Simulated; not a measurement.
# As2S: a trial structure relaxed, part 3 of 4

Aim: relax a trial structure of As2S and see where it ends, then test the end with a random kick.

DFT PBE, scalar-relativistic, plane waves, PAW.

## 5. Reference for the kick test

The input, input.yaml:

```yaml
crystal:
  lattice:
    - [-3.8726228036, 0.0, 0.0]
    - [0.0, 0.0, -4.2198572956]
    - [0.0, -7.7452456072, 0.0]
  atoms:
    - { symbol: As, position: [1.0, 0.5, 0.75] }
    - { symbol: As, position: [1.0, 0.5, 0.25] }
    - { symbol: As, position: [0.5, 0.5, 0.5] }
    - { symbol: As, position: [0.5, 0.5, 1.0] }
    - { symbol: S, position: [1.0, 1.0, 1.0] }
    - { symbol: S, position: [1.0, 1.0, 0.5] }
basis:
  ecutwfc: 420
kpoints:
  mp_grid: { grid: [6, 6, 4] }
hamiltonian:
  xc: pbe
scf:
  occupations: { method: gaussian, width: 0.2 }
  lower_state_search: "off"
output:
  forces: true
  stress: true
  eigenvalues: true
```

The run is started by

```
$ dft run input.yaml --threads 1 --pin off --max-ram 2560MiB --backend cpu --events-out ev --progress --plain --runs-dir out
```

The log of the run, cut to the lines that bear on the results:

```text
[...]
SCF converged after 6 iterations
Free energy (F): -21226.085888 eV
[...]
E sigma→0 (E₀):  -21226.056092 eV
Entropy (-TS):   -0.059593 eV (-9.932 meV/atom)
Fermi energy:    9.137451 eV
[...]
--- Forces (eV/Å), atoms counted from 1 ---
  atom   1  As     0.00000000     0.00000000     0.00000000
  atom   2  As     0.00000000     0.00000000     0.00000000
  atom   3  As    -0.00000000     0.00000000    -0.00000000
  atom   4  As    -0.00000000     0.00000000    -0.00000000
  atom   5  S     -0.00000000     0.00000000     0.00000000
  atom   6  S     -0.00000000     0.00000000     0.00000000
[...]
--- Stress (GPa, compression-positive) ---
        0.181419      -0.000000      -0.000000
       -0.000000      -0.097042      -0.000000
       -0.000000      -0.000000      -0.424530
  P = ⅓ Tr σ = -0.1134 GPa (-1.134 kbar)
--- Band table (eV; the first three rows and the last of 48) ---
[...]
```

It took 3.5 s on 1 thread of AMD EPYC 9R45 (Zen 5), shared host; peak memory 0.54 GiB.

The cell holds 6 atoms, 2 times the relaxed one.

## 6. Kicked and relaxed without symmetry

Atoms are moved at random (σ = 0.1 Å a coordinate) and the cell is strained at random (σ = 1.5 % a component).

The input, input.yaml:

```yaml
crystal:
  lattice:
    - [-3.889580841, -0.0024285635, 0.0745409364]
    - [0.081224568, -0.0122311724, -4.3002473286]
    - [-0.0048571271, -7.8662648637, -0.0224494403]
  atoms:
    - { symbol: As, position: [0.9866822457, 0.4885926892, 0.7625918255] }
    - { symbol: As, position: [0.9524854682, 0.5258248503, 0.2423597027] }
    - { symbol: As, position: [0.5007225858, 0.4913706761, 0.4865964709] }
    - { symbol: As, position: [0.5190678177, 0.5058065153, 0.9997710408] }
    - { symbol: S, position: [1.0081491533, 1.0115593351, 1.0161575112] }
    - { symbol: S, position: [1.0328927293, 0.976845934, 0.4925234489] }
basis:
  ecutwfc: 420
kpoints:
  mp_grid: { grid: [6, 6, 4] }
hamiltonian:
  xc: pbe
scf:
  occupations: { method: gaussian, width: 0.2 }
  lower_state_search: "off"
output:
  forces: true
  stress: true
  eigenvalues: true
relax:
  adjacent_minimum: "off"
  f_tol: 0.025
  max_steps: 60
  cell: { stress_tol: 0.25 }
```

The run is started by

```
$ dft run input.yaml --threads 1 --pin off --max-ram 2560MiB --backend cpu --events-out ev --progress --plain --runs-dir out
```

The log of the run:

```text
Warning: RAYON_NUM_THREADS=1 ignored (pool sized by the plan → 1); use --threads N
[... 9 set-up lines as earlier in the session ...]
Crystal: 6 atoms, lattice volume = 131.524 Å³
Basis set: ecut = 420 eV, 2573 PW (Γ), exchange–correlation on 54×60×108 points (8 copies of the dense FFT grid, shifted against one another)
Bands: 44, of which v1, the nominal top of the filled ones, is band 36 counted from 1 (35 counted from 0)
Symmetry: 1 space group operations
Space group: P1 (ITA 1), of the structure as read, at distance tolerance 5.1e-5 Å
k-points: 76 of 144 (time reversal used)
[... 8 set-up lines as earlier in the session ...]
SCF iter   1: F=—  HF=-21226.064839 eV  |F-HF|=—  |Δ(HF+E_count)|=         —  Δρ=3.36e-3  dr2=2.81e-2  ethr=1.77e-3  ⟨swp⟩=6.9  Hψ=12642  notcnv=0
preconditioner: auto → LDOS  [metal: Δε(μ)=0.014 eV  Ē_g=8.561 eV  σ=0.200 eV  W_gap=0.04  n_scr=38 (ndim 8)  ℏωp=18.3 eV  f_vac=0.056  D(μ)=2.76/eV (n_scr^D=16)  β→1.0]
SCF iter   2: F=—  HF=-21226.060187 eV  |F-HF|=—  |Δ(HF+E_count)|=   4.65e-3  Δρ=1.34e-3  dr2=2.82e-3  ethr=3.90e-5  ⟨swp⟩=2.0  Hψ=5167  notcnv=0
SCF iter   3: F=—  HF=-21226.059505 eV  |F-HF|=—  |Δ(HF+E_count)|=   6.82e-4  Δρ=1.94e-4  dr2=7.04e-5  ethr=3.91e-6  ⟨swp⟩=3.0  Hψ=6227  notcnv=0
SCF iter   4: F=—  HF=-21226.059491 eV  |F-HF|=—  |Δ(HF+E_count)|=   1.39e-5  Δρ=6.70e-5  dr2=8.88e-6  ethr=9.77e-8  ⟨swp⟩=2.0  Hψ=5978  notcnv=0
SCF iter   5: F=—  HF=-21226.059492 eV  |F-HF|=—  |Δ(HF+E_count)|=   5.40e-7  Δρ=1.66e-5  dr2=4.38e-7  ethr=1.23e-8  ⟨swp⟩=2.0  Hψ=5971  notcnv=0
SCF iter   6: F=-21226.059492 eV  HF=-21226.059492 eV  |F-HF|=8.16e-9  |Δ(HF+E_count)|=   3.59e-7  Δρ=5.30e-6  dr2=4.64e-8  ethr=1.39e-10  ⟨swp⟩=9.0  Hψ=13711  notcnv=0
SCF 1 converged in 6 iterations: F = -21226.059492 eV  dr2 = 4.64e-8
relax step   1: F+E_penalty+E_count = -21226.05949222 eV  Δ(F+E_penalty+E_count) = +0.000e0 eV  max|allowed force component| = 7.035e-1 eV/Å  Δτ_max = 0.0000 Å  P = -1.295 GPa  Ω = 131.524 Å³  (6 SCF iters, dr2 threshold 1.00e-7 eV, accepted)
[... from here on, the SCF cycles and remarks between the steps are left out ...]
relax step   2: F+E_penalty+E_count = -21226.20445569 eV  Δ(F+E_penalty+E_count) = -1.450e-1 eV  max|allowed force component| = 4.909e-1 eV/Å  Δτ_max = 0.1950 Å  P = +1.980 GPa  Ω = 125.994 Å³  energy of the carried Pulay correction = +5.653e-4 eV  (6 SCF iters, dr2 threshold 6.00e-7 eV, accepted)
relax step   3: F+E_penalty+E_count = -21226.40724737 eV  Δ(F+E_penalty+E_count) = -2.028e-1 eV  max|allowed force component| = 3.575e-1 eV/Å  Δτ_max = 0.2000 Å  P = +0.802 GPa  Ω = 129.578 Å³  energy of the carried Pulay correction = +1.962e-4 eV  (6 SCF iters, dr2 threshold 6.00e-7 eV, accepted)
relax step   4: F+E_penalty+E_count = -21226.57127549 eV  Δ(F+E_penalty+E_count) = -1.640e-1 eV  max|allowed force component| = 3.226e-1 eV/Å  Δτ_max = 0.1951 Å  P = -0.091 GPa  Ω = 131.787 Å³  energy of the carried Pulay correction = -2.634e-5 eV  (6 SCF iters, dr2 threshold 6.00e-7 eV, accepted)
relax step   5: F+E_penalty+E_count = -21226.81076630 eV  Δ(F+E_penalty+E_count) = -2.395e-1 eV  max|allowed force component| = 8.124e-1 eV/Å  Δτ_max = 0.1956 Å  P = -0.392 GPa  Ω = 132.890 Å³  energy of the carried Pulay correction = -1.360e-4 eV  (6 SCF iters, dr2 threshold 6.00e-7 eV, accepted)
relax step   6: F+E_penalty+E_count = -21227.06912703 eV  Δ(F+E_penalty+E_count) = -2.584e-1 eV  max|allowed force component| = 8.106e-1 eV/Å  Δτ_max = 0.1912 Å  P = +0.077 GPa  Ω = 134.142 Å³  energy of the carried Pulay correction = -2.595e-4 eV  (6 SCF iters, dr2 threshold 6.00e-7 eV, accepted)
relax step   7: F+E_penalty+E_count = -21227.22064620 eV  Δ(F+E_penalty+E_count) = -1.515e-1 eV  max|allowed force component| = 2.218e0 eV/Å  Δτ_max = 0.1893 Å  P = +2.460 GPa  Ω = 135.545 Å³  energy of the carried Pulay correction = -3.964e-4 eV  (6 SCF iters, dr2 threshold 6.00e-7 eV, accepted)
relax step   8: F+E_penalty+E_count = -21227.57642383 eV  Δ(F+E_penalty+E_count) = -3.558e-1 eV  max|allowed force component| = 3.607e-1 eV/Å  Δτ_max = 0.1282 Å  P = +0.249 GPa  Ω = 139.196 Å³  energy of the carried Pulay correction = -7.461e-4 eV  (6 SCF iters, dr2 threshold 6.00e-7 eV, accepted)
relax step   9: F+E_penalty+E_count = -21227.69028867 eV  Δ(F+E_penalty+E_count) = -1.139e-1 eV  max|allowed force component| = 1.221e-1 eV/Å  Δτ_max = 0.0668 Å  P = -0.243 GPa  Ω = 138.851 Å³  energy of the carried Pulay correction = -7.135e-4 eV  (6 SCF iters, dr2 threshold 6.00e-7 eV, accepted)
relax step  10: F+E_penalty+E_count = -21227.71159767 eV  Δ(F+E_penalty+E_count) = -2.131e-2 eV  max|allowed force component| = 2.183e-1 eV/Å  Δτ_max = 0.0735 Å  P = -0.110 GPa  Ω = 137.283 Å³  energy of the carried Pulay correction = -5.641e-4 eV  (6 SCF iters, dr2 threshold 6.00e-7 eV, accepted)
relax step  11: F+E_penalty+E_count = -21227.78068879 eV  Δ(F+E_penalty+E_count) = -6.909e-2 eV  max|allowed force component| = 2.170e-1 eV/Å  Δτ_max = 0.1837 Å  P = -0.086 GPa  Ω = 138.126 Å³  energy of the carried Pulay correction = -6.446e-4 eV  (7 SCF iters, dr2 threshold 6.00e-7 eV, accepted)
relax step  12: F+E_penalty+E_count = -21227.83922749 eV  Δ(F+E_penalty+E_count) = -5.854e-2 eV  max|allowed force component| = 2.529e-1 eV/Å  Δτ_max = 0.0710 Å  P = -0.255 GPa  Ω = 138.700 Å³  energy of the carried Pulay correction = -6.992e-4 eV  (6 SCF iters, dr2 threshold 6.00e-7 eV, accepted)
relax step  13: F+E_penalty+E_count = -21227.90987569 eV  Δ(F+E_penalty+E_count) = -7.065e-2 eV  max|allowed force component| = 1.576e-1 eV/Å  Δτ_max = 0.1193 Å  P = +0.072 GPa  Ω = 141.808 Å³  energy of the carried Pulay correction = -9.906e-4 eV  (6 SCF iters, dr2 threshold 6.00e-7 eV, accepted)
relax step  14: F+E_penalty+E_count = -21227.95205117 eV  Δ(F+E_penalty+E_count) = -4.218e-2 eV  max|allowed force component| = 1.867e-1 eV/Å  Δτ_max = 0.0854 Å  P = +0.105 GPa  Ω = 142.518 Å³  energy of the carried Pulay correction = -1.056e-3 eV  (6 SCF iters, dr2 threshold 6.00e-7 eV, accepted)
relax step  15: F+E_penalty+E_count = -21227.96517979 eV  Δ(F+E_penalty+E_count) = -1.313e-2 eV  max|allowed force component| = 2.983e-1 eV/Å  Δτ_max = 0.0686 Å  P = -0.025 GPa  Ω = 143.232 Å³  energy of the carried Pulay correction = -1.122e-3 eV  (6 SCF iters, dr2 threshold 6.00e-7 eV, accepted)
relax step  16: F+E_penalty+E_count = -21228.00214009 eV  Δ(F+E_penalty+E_count) = -3.696e-2 eV  max|allowed force component| = 3.226e-1 eV/Å  Δτ_max = 0.0933 Å  P = +0.037 GPa  Ω = 144.165 Å³  energy of the carried Pulay correction = -1.207e-3 eV  (6 SCF iters, dr2 threshold 6.00e-7 eV, accepted)
relax step  17: F+E_penalty+E_count = -21228.07645412 eV  Δ(F+E_penalty+E_count) = -7.431e-2 eV  max|allowed force component| = 2.267e-1 eV/Å  Δτ_max = 0.1948 Å  P = +0.767 GPa  Ω = 146.974 Å³  energy of the carried Pulay correction = -1.461e-3 eV  (9 SCF iters, dr2 threshold 6.00e-7 eV, accepted)
relax step  18: F+E_penalty+E_count = -21228.07267164 eV  Δ(F+E_penalty+E_count) = +3.782e-3 eV  max|allowed force component| = 4.916e-1 eV/Å  Δτ_max = 0.1546 Å  P = -1.239 GPa  Ω = 153.202 Å³  energy of the carried Pulay correction = -2.005e-3 eV  (9 SCF iters, dr2 threshold 6.00e-7 eV, rejected (line search))
relax step  19: F+E_penalty+E_count = -21228.11948782 eV  Δ(F+E_penalty+E_count) = -4.303e-2 eV  max|allowed force component| = 7.787e-2 eV/Å  Δτ_max = 0.0776 Å  P = +0.016 GPa  Ω = 150.113 Å³  energy of the carried Pulay correction = -1.738e-3 eV  (12 SCF iters, accepted)
relax step  20: F+E_penalty+E_count = -21228.13243262 eV  Δ(F+E_penalty+E_count) = -1.294e-2 eV  max|allowed force component| = 6.708e-2 eV/Å  Δτ_max = 0.1000 Å  P = +0.129 GPa  Ω = 150.815 Å³  energy of the carried Pulay correction = -1.799e-3 eV  (8 SCF iters, dr2 threshold 3.79e-7 eV, accepted)
relax step  21: F+E_penalty+E_count = -21228.13729376 eV  Δ(F+E_penalty+E_count) = -4.861e-3 eV  max|allowed force component| = 1.249e-1 eV/Å  Δτ_max = 0.1439 Å  P = -0.183 GPa  Ω = 152.372 Å³  energy of the carried Pulay correction = -1.934e-3 eV  (8 SCF iters, dr2 threshold 5.55e-7 eV, accepted)
relax step  22: F+E_penalty+E_count = -21228.14101799 eV  Δ(F+E_penalty+E_count) = -3.724e-3 eV  max|allowed force component| = 5.673e-2 eV/Å  Δτ_max = 0.0258 Å  P = +0.066 GPa  Ω = 150.595 Å³  energy of the carried Pulay correction = -1.780e-3 eV  (7 SCF iters, dr2 threshold 6.00e-7 eV, accepted)
relax step  23: F+E_penalty+E_count = -21228.14153946 eV  Δ(F+E_penalty+E_count) = -5.215e-4 eV  max|allowed force component| = 1.370e-2 eV/Å  Δτ_max = 0.0107 Å  P = +0.028 GPa  Ω = 150.720 Å³  energy of the carried Pulay correction = -1.791e-3 eV  (7 SCF iters, dr2 threshold 2.01e-7 eV, accepted)
relax step  24: F+E_penalty+E_count = -21228.20107526 eV  Δ(F+E_penalty+E_count) = -5.954e-2 eV  max|allowed force component| = 8.842e-3 eV/Å  Δτ_max = 0.0000 Å  P = +0.599 GPa  Ω = 150.720 Å³  stress off target by 1.45e0 GPa  SCF on the basis re-selected at this cell (its energy is not comparable with the rows above)  (7 SCF iters)
relax step  25: F+E_penalty+E_count = -21228.21729559 eV  Δ(F+E_penalty+E_count) = -1.622e-2 eV  max|allowed force component| = 9.652e-3 eV/Å  Δτ_max = 0.0253 Å  P = +0.148 GPa  Ω = 152.492 Å³  energy of the carried Pulay correction = -1.709e-4 eV  (6 SCF iters, dr2 threshold 6.00e-7 eV, accepted)
relax step  26: F+E_penalty+E_count = -21228.22277611 eV  Δ(F+E_penalty+E_count) = -5.481e-3 eV  max|allowed force component| = 5.664e-2 eV/Å  Δτ_max = 0.0416 Å  P = -0.032 GPa  Ω = 153.191 Å³  energy of the carried Pulay correction = -2.448e-4 eV  (7 SCF iters, dr2 threshold 6.00e-7 eV, accepted)
relax step  27: F+E_penalty+E_count = -21228.22336125 eV  Δ(F+E_penalty+E_count) = -5.851e-4 eV  max|allowed force component| = 3.107e-2 eV/Å  Δτ_max = 0.0352 Å  P = +0.041 GPa  Ω = 153.498 Å³  energy of the carried Pulay correction = -2.812e-4 eV  (7 SCF iters, dr2 threshold 2.00e-7 eV, accepted)
relax step  28: F+E_penalty+E_count = -21228.22426566 eV  Δ(F+E_penalty+E_count) = -9.044e-4 eV  max|allowed force component| = 1.191e-2 eV/Å  Δτ_max = 0.0100 Å  P = +0.001 GPa  Ω = 153.398 Å³  energy of the carried Pulay correction = -2.677e-4 eV  (6 SCF iters, dr2 threshold 6.03e-8 eV, accepted)
relax step  29: F+E_penalty+E_count = -21228.22462294 eV  Δ(F+E_penalty+E_count) = -3.573e-4 eV  max|allowed force component| = 1.188e-2 eV/Å  Δτ_max = 0.0000 Å  P = +0.001 GPa  Ω = 153.398 Å³  stress off target by 7.57e-3 GPa  SCF on the basis re-selected at this cell (its energy is not comparable with the rows above)  (5 SCF iters)
basis re-selected at this cell: Δ(F+E_penalty+E_count) = -3.573e-4 eV, ΔP = -0.000 GPa vs the last step (what re-selecting the basis moved, of the pressure what is left beyond the Pulay correction that the steps carried, after the strain that the cell walked since its last selection, with what the two solves' SCF thresholds leave and, on support functions, any second-order correction that the steps lacked; it is no measure of the basis error at this ecutwfc). This SCF's stress stands 7.57e-3 GPa from its target on what of the cell is left free (relax.cell.stress_tol is 2.50e-1 GPa) and its largest allowed force component is 1.19e-2 eV/Å (relax.f_tol is 2.50e-2 eV/Å): within both
SCF converged after 5 iterations
Free energy (F): -21228.224623 eV
Harris-Foulkes:  -21228.224623 eV  (|F-HF|=1.09e-10)
Internal energy: -21228.216093 eV  (E = F + TS)
E sigma→0 (E₀):  -21228.220358 eV
Entropy (-TS):   -0.008530 eV (-1.422 meV/atom)
Fermi energy:    6.651728 eV
--- Per-component energies (eV) ---
  E_band       = -1168.077156
  E_kinetic    = 617.573113
  E_local      = -8850.166097  (includes V_loc(G=0)·N_el)
  E_nonlocal   = -2625.307152
  E_hartree    = 4626.963557
  E_xc         = -508.037092
  E_vxc        = -487.279860  (∫ρ·V_xc dr)
  E_paw        = -8538.130242  (= ΣΔE_a)
  E_vpaw       = 923.175268  (= ΣTr[D̂ρ^β])
  E_aug_tail   = 0.000034  (compensation charges beyond the density's cutoff)
  E_ewald      = -5951.112214
  E_smearing   = -0.008530  (= −TS)
  E_closure    = 0.000000  (closes the sum)
  Σ components = -21228.224623   (vs F -21228.224623, Δ=0.00e0)
--- Forces (eV/Å), atoms counted from 1 ---
  atom   1  As     0.00927262     0.00400897     0.00229426
  atom   2  As    -0.00957893     0.00472634    -0.00349214
  atom   3  As     0.00793205    -0.01187683     0.00663613
  atom   4  As    -0.00791221    -0.00990042    -0.00518734
  atom   5  S     -0.00081715     0.00579176     0.00384362
  atom   6  S      0.00110326     0.00724730    -0.00409384
  max |Σ_I F_I| component: 2.87e-6 eV/Å
--- Stress (GPa, compression-positive) ---
        0.007144      -0.000979       0.001784
       -0.000979      -0.001957      -0.000956
        0.001784      -0.000956      -0.003279
  P = ⅓ Tr σ = 0.0006 GPa (0.006 kbar)
--- Band table (eV; the first three rows and the last of 76) ---
  k-point 0: bands = ["-29.5810", "-29.5799", "-29.5658", "-29.5657", "-29.5517", "-29.5511", "-29.5456", "-29.5450", "-29.5259", "-29.5251", "-29.4987", "-29.4975", "-29.4868", "-29.4835", "-29.4704", "-29.4694", "-29.4295", "-29.4293", "-29.4114", "-29.4067", "-8.3272", "-7.9146", "-4.3514", "-3.9721", "-2.8620", "-2.3258", "0.5606", "2.1805", "2.7980", "3.6930", "4.0904", "4.3055", "4.3823", "4.8557", "4.8854", "6.2709", "6.8970", "7.9803", "8.6796", "9.0654", "9.5962", "10.7105", "10.9891", "11.0166"]
[... 3 lines left out ...]
--- Relaxed structure (27 steps of the walk, 26 accepted, 2 SCFs on fresh bases) ---
  F+E_penalty+E_count = -21228.22462294 eV   max|allowed force component| = 1.188e-2 eV/Å   (the final SCF, on the basis selected at the relaxed cell)
  cell:  # Å, volume = 153.3978 Å³
    - [-3.808451053303884, -0.0012078185302744255, 0.749929035957487]
    - [0.8119752497081125, 0.0009502168614161401, -5.043667116314712]
    - [0.0022759704744867693, -8.247354366950537, -0.0001742461396165261]
  atoms:
    - { symbol: As, position: [0.9832081132849096, 0.4694008607383017, 0.7929452868677914] }
    - { symbol: As, position: [1.0167785267535772, 0.5305535397140059, 0.2929684563569692] }
    - { symbol: As, position: [0.4278101612304338, 0.34482744419298816, 0.46543040694819426] }
    - { symbol: As, position: [0.5721822163056927, 0.6552021939498421, 0.9654396984157114] }
    - { symbol: S, position: [0.7415623801309255, 1.1269711990798463, 0.9915833213940447] }
    - { symbol: S, position: [1.2584586022944624, 0.8730447623250159, 0.491632830017289] }
```

It took 5.7 min on 1 thread of AMD EPYC 9R45 (Zen 5), shared host; peak memory 0.74 GiB.

The steps of the relaxation:

| step | energy from step 1 (eV/cell) | largest force component (eV/Å) | pressure (GPa) | volume (Å³) |
| --- | --- | --- | --- | --- |
| 1 | 0.0000 | 0.7035 | -1.29 | 131.52 |
| 2 | -0.1450 | 0.4909 | 1.98 | 125.99 |
| 3 | -0.3478 | 0.3575 | 0.80 | 129.58 |
| 4 | -0.5118 | 0.3226 | -0.09 | 131.79 |
| 5 | -0.7513 | 0.8124 | -0.39 | 132.89 |
| 6 | -1.0096 | 0.8106 | 0.08 | 134.14 |
| 7 | -1.1612 | 2.2178 | 2.46 | 135.55 |
| 8 | -1.5169 | 0.3607 | 0.25 | 139.20 |
| 9 | -1.6308 | 0.1221 | -0.24 | 138.85 |
| 10 | -1.6521 | 0.2183 | -0.11 | 137.28 |
| 11 | -1.7212 | 0.2170 | -0.09 | 138.13 |
| 12 | -1.7797 | 0.2529 | -0.25 | 138.70 |
| 13 | -1.8504 | 0.1576 | 0.07 | 141.81 |
| 14 | -1.8926 | 0.1867 | 0.10 | 142.52 |
| 15 | -1.9057 | 0.2983 | -0.03 | 143.23 |
| 16 | -1.9426 | 0.3226 | 0.04 | 144.16 |
| 17 | -2.0170 | 0.2267 | 0.77 | 146.97 |
| 18 | -2.0132 | 0.4916 | -1.24 | 153.20 |
| 19 | -2.0600 | 0.0779 | 0.02 | 150.11 |
| 20 | -2.0729 | 0.0671 | 0.13 | 150.81 |
| 21 | -2.0778 | 0.1249 | -0.18 | 152.37 |
| 22 | -2.0815 | 0.0567 | 0.07 | 150.60 |
| 23 | -2.0820 | 0.0137 | 0.03 | 150.72 |
| 24 | -2.1416 | 0.0088 | 0.60 | 150.72 |
| 25 | -2.1578 | 0.0097 | 0.15 | 152.49 |
| 26 | -2.1633 | 0.0566 | -0.03 | 153.19 |
| 27 | -2.1639 | 0.0311 | 0.04 | 153.50 |
| 28 | -2.1648 | 0.0119 | 0.00 | 153.40 |
| 29 | -2.1651 | 0.0119 | 0.00 | 153.40 |

Step 1 is the start. Steps 24, 29 each repeat the geometry before them on a plane-wave basis chosen anew, so the energy can jump there without any move. Step 18 was tried and not accepted.

|  | before | after | change |
| --- | --- | --- | --- |
| a (Å) | 3.890 | 3.882 | -0.2 % |
| b (Å) | 4.301 | 5.109 | +18.8 % |
| c (Å) | 7.866 | 8.247 | +4.8 % |
| α (°) | 89.67 | 90.01 | +0.4 % |
| β (°) | 89.93 | 90.00 | +0.1 % |
| γ (°) | 92.18 | 110.29 | +19.6 % |
| volume (Å³/atom) | 21.92 | 25.57 | +16.6 % |
| shortest distance (Å) | 2.548 | 2.278 | -10.6 % |
| space group (0.01 Å) | P1 | P2_1 | changed |

The end holds layers, chains or molecules that no bond joins, and this functional has no dispersion term, so the space between them comes out too large.

Against the unmoved cell on the same mesh the energy changed by -360.7 meV/atom and the volume by +21.2 %. At a tolerance of 0.1 Å, which suits this loose relaxation, its space group is P2_1. The end is relaxed again on a finer mesh, to see whether the gain is real. In a metal a coarse mesh leaves noise of tens of meV/atom between unlike cells.

## 7. The kicked end on a coarse mesh

The end of the kicked run is made exact in the group found at a tolerance of 0.05 Å and reduced to its primitive cell.

The input, input.yaml:

```yaml
crystal:
  lattice:
    - [3.8815840121, 0.0, 0.0]
    - [0.0, 8.2473546828, 0.0]
    - [-1.7711227013, 0.0, 4.7917645045]
  atoms:
    - { symbol: As, position: [0.0168023779, 0.7070547131, 0.53060712] }
    - { symbol: As, position: [0.9831976221, 0.2070547131, 0.46939288] }
    - { symbol: As, position: [0.57220033, 0.0345695931, 0.6551805365] }
    - { symbol: As, position: [0.42779967, 0.5345695931, 0.3448194635] }
    - { symbol: S, position: [0.2584481111, 0.5084166786, 0.8730367816] }
    - { symbol: S, position: [0.7415518889, 0.0084166786, 0.1269632184] }
basis:
  ecutwfc: 420
kpoints:
  mp_grid: { grid: [6, 2, 4] }
hamiltonian:
  xc: pbe
scf:
  occupations: { method: gaussian, width: 0.1 }
  lower_state_search: "off"
output:
  forces: true
  stress: true
  eigenvalues: true
```

The run is started by

```
$ dft run input.yaml --threads 1 --pin off --max-ram 2560MiB --backend cpu --events-out ev --progress --plain --runs-dir out
```

The log of the run, cut to the lines that bear on the results:

```text
Warning: RAYON_NUM_THREADS=1 ignored (pool sized by the plan → 1); use --threads N
[...]
[... 4 set-up lines as earlier in the session ...]
[...]
Crystal: 6 atoms, lattice volume = 153.398 Å³
[...]
  atom   3  As    -0.01389143    -0.00344396     0.04414672
  atom   4  As     0.01389143    -0.00344396    -0.04414672
  atom   5  S     -0.02670929    -0.00760780     0.04729573
  atom   6  S      0.02670929    -0.00760780    -0.04729573
[...]
--- Stress (GPa, compression-positive) ---
       -0.049709       0.000000      -0.211367
        0.000000       0.076791      -0.000000
       -0.211367      -0.000000       0.163188
  P = ⅓ Tr σ = 0.0634 GPa (0.634 kbar)
--- Band table (eV; the first three rows and the last of 28) ---
[...]
```

It took 3.6 s on 1 thread of AMD EPYC 9R45 (Zen 5), shared host; peak memory 0.48 GiB.

From the probe: pressure 0.1 GPa, largest force 0.05 eV/Å, gap on this mesh 0.10 eV. The coarse relaxation is skipped.

(Part 3 of 4 ends here.)
